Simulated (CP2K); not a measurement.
# C2H4Sn (SMILES [CH]1=[CH][SnH2]1): PM3

What is the energy difference between two shapes of C2H4Sn at PM3? 

The calculation is run with CP2K 2026.2.

## 1. The system as given

The species is C2H4Sn (7 atoms), meant as a singlet with charge 0. SMILES: `[CH]1=[CH][SnH2]1`. The shape comes from a force field and isn't a relaxed structure.

Bond lengths: C1–C2 1.428 Å, C1–Sn3 1.982 Å, C2–Sn3 2.002 Å, C1–H4 1.030 Å, C2–H5 1.102 Å, Sn3–H6 1.750 Å, Sn3–H7 1.792 Å. Some angles: C1–C2–Sn3 68.3°, C2–C1–Sn3 69.8°, C1–Sn3–C2 42.0°, C1–C2–H5 146.7°, Sn3–C2–H5 145.0°, C2–C1–H4 145.4°, Sn3–C1–H4 144.2°, C1–Sn3–H6 107.8°, C1–Sn3–H7 103.3°, C2–Sn3–H6 120.2°.

## 2. Energy and forces at PM3

calc.inp reads:

```
&GLOBAL
 PROJECT calc
 RUN_TYPE ENERGY_FORCE
 PRINT_LEVEL MEDIUM
&END GLOBAL

&FORCE_EVAL
 METHOD Quickstep
 &DFT
  &QS
   METHOD PM3
   EPS_DEFAULT 1.0E-10
   &SE
    &COULOMB
     CUTOFF [angstrom] 50
     RC_RANGE [angstrom] 0
    &END COULOMB
    &EXCHANGE
     CUTOFF [angstrom] 50
     RC_RANGE [angstrom] 0
    &END EXCHANGE
   &END SE
  &END QS
  &POISSON
   PERIODIC NONE
   POISSON_SOLVER ANALYTIC
  &END POISSON
  &SCF
   SCF_GUESS ATOMIC
   EPS_SCF 1.0E-07
   MAX_SCF 80
   ADDED_MOS 2
   &DIAGONALIZATION
    ALGORITHM STANDARD
   &END DIAGONALIZATION
   &MIXING
    METHOD DIRECT_P_MIXING
    ALPHA 0.4
   &END MIXING
  &END SCF
  &PRINT
   &MOMENTS
    PERIODIC F
    REFERENCE COM
    MAX_MOMENT 1
   &END MOMENTS
   &MO ON
    ENERGIES T
    OCCUPATION_NUMBERS T
    NDIGITS 6
    &EACH
     QS_SCF 0
    &END EACH
    ADD_LAST NUMERIC
   &END MO
   &HIRSHFELD OFF
   &END HIRSHFELD
  &END PRINT
 &END DFT
 &SUBSYS
  &CELL
   ABC 11.1 11.2 12
   PERIODIC NONE
  &END CELL
  &COORD
   C     -0.733000    -0.658500    -0.167800
   C      0.100900    -0.136800    -1.202800
   Sn     0.608400     0.586400     0.594200
   H     -1.576400    -1.209900     0.044700
   H      0.350700    -0.145600    -2.276100
   H     -0.251500     1.954400     1.267000
   H      1.562200    -0.457900     1.695200
  &END COORD
  &TOPOLOGY
   &CENTER_COORDINATES
   &END CENTER_COORDINATES
  &END TOPOLOGY
 &END SUBSYS
 &PRINT
  &FORCES ON
  &END FORCES
 &END PRINT
&END FORCE_EVAL
```

Launch:

```
$ OMP_NUM_THREADS=1 cp2k.psmp -i calc.inp -o calc.out
```

The log of the run:

```text
CP2K| version string:                                       CP2K version 2026.2
[...]
 GLOBAL| Method name                                                        CP2K
[...]
 GLOBAL| Run type                                                   ENERGY_FORCE
[...]
                             - Atoms:                                          7
[...]
                             - Spherical basis functions:                     16
[...]
 Number of electrons:                                                         16
[...]
     1 P_Mix/Diag. 0.40E+00    0.0     0.65890080        -9.9532386053 -9.95E+00
[...]
    22 DIIS/Diag.  0.37E-07    0.0     0.00000005       -13.7978607349  0.00E+00
  *** SCF run converged in    22 steps ***
  Core-core repulsion energy [eV]:                            634.26412751775570
  Core Hamiltonian energy [eV]:                              -554.12714116894267
  Two-electron integral energy [eV]:                         -911.19174241108874
  Electronic energy [eV]:                                   -1009.72301237448721
  Total energy [eV]:                                         -375.45888485673140
  Atomic reference energy [eV]:                               380.63019297099089
  Heat of formation [kcal/mol]:                               119.25320757077850
[...]
 SE_DIPOLE| Moment [Debye]          0.68272036       0.55280356       0.62592610
 SE_DIPOLE| Derivative [a.u.]       0.00000000       0.00000000       0.00000000
 ENERGY| Total FORCE_EVAL ( QS ) energy [hartree]            -13.797860734902287
 FORCES| Atomic forces [hartree/bohr]
 FORCES|   Atom     x               y               z               |f|
 FORCES|      1  7.27088337E-02  4.54795910E-02 -1.25811392E-01   1.52261203E-01
 FORCES|      2 -8.13957021E-02 -6.28925225E-02  5.82169368E-02   1.18194507E-01
 FORCES|      3  4.07440446E-02  3.31752191E-02  8.08800476E-02   9.64481956E-02
 FORCES|      4 -2.72022984E-02 -2.39601936E-02 -4.46063269E-03   3.65233235E-02
 FORCES|      5 -9.92812306E-03 -3.44078065E-03  1.70822593E-02   2.00551784E-02
 FORCES|      6  1.47919426E-02 -1.08166383E-02 -7.55834176E-03   1.98224560E-02
 FORCES|      7 -9.71869730E-03  2.24553249E-02 -1.83488771E-02   3.05839171E-02
 FORCES| Sum    -2.08166817E-16  6.59194921E-17  0.00000000E+00
 FORCES| Total atomic force                                       2.18354765E-16
[...]
```

It took 0.44 s on 1 thread of Arm Neoverse N1, shared host; peak memory 0.13 GiB.

## 3. The distorted shape

molecule.inp reads:

```
&GLOBAL
  PROJECT_NAME molecule
  RUN_TYPE ENERGY_FORCE
  PRINT_LEVEL MEDIUM
&END
&FORCE_EVAL
  METHOD QUICKSTEP
  &DFT
    CHARGE 0
    MULTIPLICITY 1
    ! Quickstep
    &QS
      METHOD PM3
      EPS_DEFAULT 1.0E-10
      &SE
        &COULOMB
          CUTOFF [angstrom] 50
          RC_RANGE [angstrom] 0
        &END
        &EXCHANGE
          CUTOFF [angstrom] 50
          RC_RANGE [angstrom] 0
        &END
      &END
    &END
    &POISSON
      PERIODIC NONE
      POISSON_SOLVER ANALYTIC
    &END
    ! SCF settings
    &SCF
      SCF_GUESS ATOMIC
      EPS_SCF 1.0E-07
      MAX_SCF 80
      ADDED_MOS 2
      &DIAGONALIZATION
        ALGORITHM STANDARD
      &END
      &MIXING
        METHOD DIRECT_P_MIXING
        ALPHA 0.4
      &END
    &END
    ! extra output
    &PRINT
      &MOMENTS
        PERIODIC F
        REFERENCE COM
        MAX_MOMENT 1
      &END
      &MO ON
        ENERGIES T
        OCCUPATION_NUMBERS T
        NDIGITS 6
        &EACH
          QS_SCF 0
        &END
        ADD_LAST NUMERIC
      &END
      &HIRSHFELD OFF
      &END
    &END
  &END
  &SUBSYS
    &CELL
      ABC [angstrom] 11.2 11.2 12
      PERIODIC NONE
    &END
    &COORD
      C     -0.780114    -0.682904    -0.144493
      C      0.089078    -0.120802    -1.234249
      Sn     0.617309     0.570982     0.607520
      H     -1.630810    -1.227382     0.011191
      H      0.383847    -0.162047    -2.298696
      H     -0.279144     1.932119     1.304679
      H      1.561091    -0.431038     1.745884
    &END
    &TOPOLOGY
      &CENTER_COORDINATES
      &END
    &END
  &END
  ! extra output
  &PRINT
    &FORCES ON
    &END
  &END
&END
```

Launch:

```
$ OMP_NUM_THREADS=1 cp2k.psmp -i molecule.inp > molecule.out 2>&1
```

The log of the run:

```text
CP2K| version string:                                       CP2K version 2026.2
[...]
 GLOBAL| Method name                                                        CP2K
[...]
 GLOBAL| Run type                                                   ENERGY_FORCE
[...]
                             - Atoms:                                          7
[...]
                             - Spherical basis functions:                     16
[...]
 Number of electrons:                                                         16
[...]
     1 P_Mix/Diag. 0.40E+00    0.0     0.65670106       -10.0038780573 -1.00E+01
[...]
    26 DIIS/Diag.  0.77E-07    0.0     0.00000010       -13.7781259805 -6.04E-14
  *** SCF run converged in    26 steps ***
  Core-core repulsion energy [eV]:                            624.33275423962937
  Core Hamiltonian energy [eV]:                              -552.51975650005897
  Two-electron integral energy [eV]:                         -893.46974523880783
  Electronic energy [eV]:                                    -999.25462911946295
  Total energy [eV]:                                         -374.92187487983358
  Atomic reference energy [eV]:                               380.63019297099089
  Heat of formation [kcal/mol]:                               131.63695281039938
[...]
 SE_DIPOLE| Moment [Debye]          0.55190231       0.53754559       0.62168413
 SE_DIPOLE| Derivative [a.u.]       0.00000000       0.00000000       0.00000000
 ENERGY| Total FORCE_EVAL ( QS ) energy [hartree]            -13.778125980516855
 FORCES| Atomic forces [hartree/bohr]
 FORCES|   Atom     x               y               z               |f|
 FORCES|      1  1.12440505E-01  7.54864641E-02 -1.50319538E-01   2.02329031E-01
 FORCES|      2 -9.62046016E-02 -7.57536739E-02  9.90198674E-02   1.57476597E-01
 FORCES|      3  1.91331023E-02  2.27900895E-02  6.50495942E-02   7.15326044E-02
 FORCES|      4 -3.13083625E-02 -2.59257924E-02 -3.64786378E-03   4.08125862E-02
 FORCES|      5 -1.33973966E-02 -2.06794076E-03  1.96127957E-02   2.38417359E-02
 FORCES|      6  1.83162098E-02 -1.47584536E-02 -1.05698146E-02   2.57879134E-02
 FORCES|      7 -8.97945679E-03  2.02293072E-02 -1.91450413E-02   2.92641097E-02
 FORCES| Sum     3.88578059E-16  8.67361738E-17  5.55111512E-17
 FORCES| Total atomic force                                       4.01991989E-16
[...]
```

Run time: 0.44 s. Hardware: 1 thread of Arm Neoverse N1, shared host; peak memory 0.13 GiB.

## 4. Summary of results

Level: PM3.

| quantity | value |
| --- | --- |
| first shape: total energy | -13.79786 Eh |
| first shape: dipole moment | 1.08 D |
| first shape: HOMO energy | -10.11 eV |
| first shape: LUMO energy | -1.08 eV |
| first shape: HOMO–LUMO gap | 9.03 eV |
| first shape: heat of formation at this unrelaxed shape | 119.3 kcal/mol |
| first shape: largest force on an atom | 7.830 eV/Å |
| distorted shape: total energy | -13.77813 Eh |
| distorted shape: dipole moment | 0.99 D |
| distorted shape: HOMO energy | -9.79 eV |
| distorted shape: LUMO energy | -1.16 eV |
| distorted shape: HOMO–LUMO gap | 8.63 eV |
| distorted shape: heat of formation at this unrelaxed shape | 131.6 kcal/mol |
| distorted shape: largest force on an atom | 10.404 eV/Å |
| energy change with the atoms displaced | 0.537 eV |

**Reading.** With the atoms displaced the energy rises by 0.54 eV (12.4 kcal/mol). The first shape isn't relaxed at this level, so the change isn't measured from a minimum. 
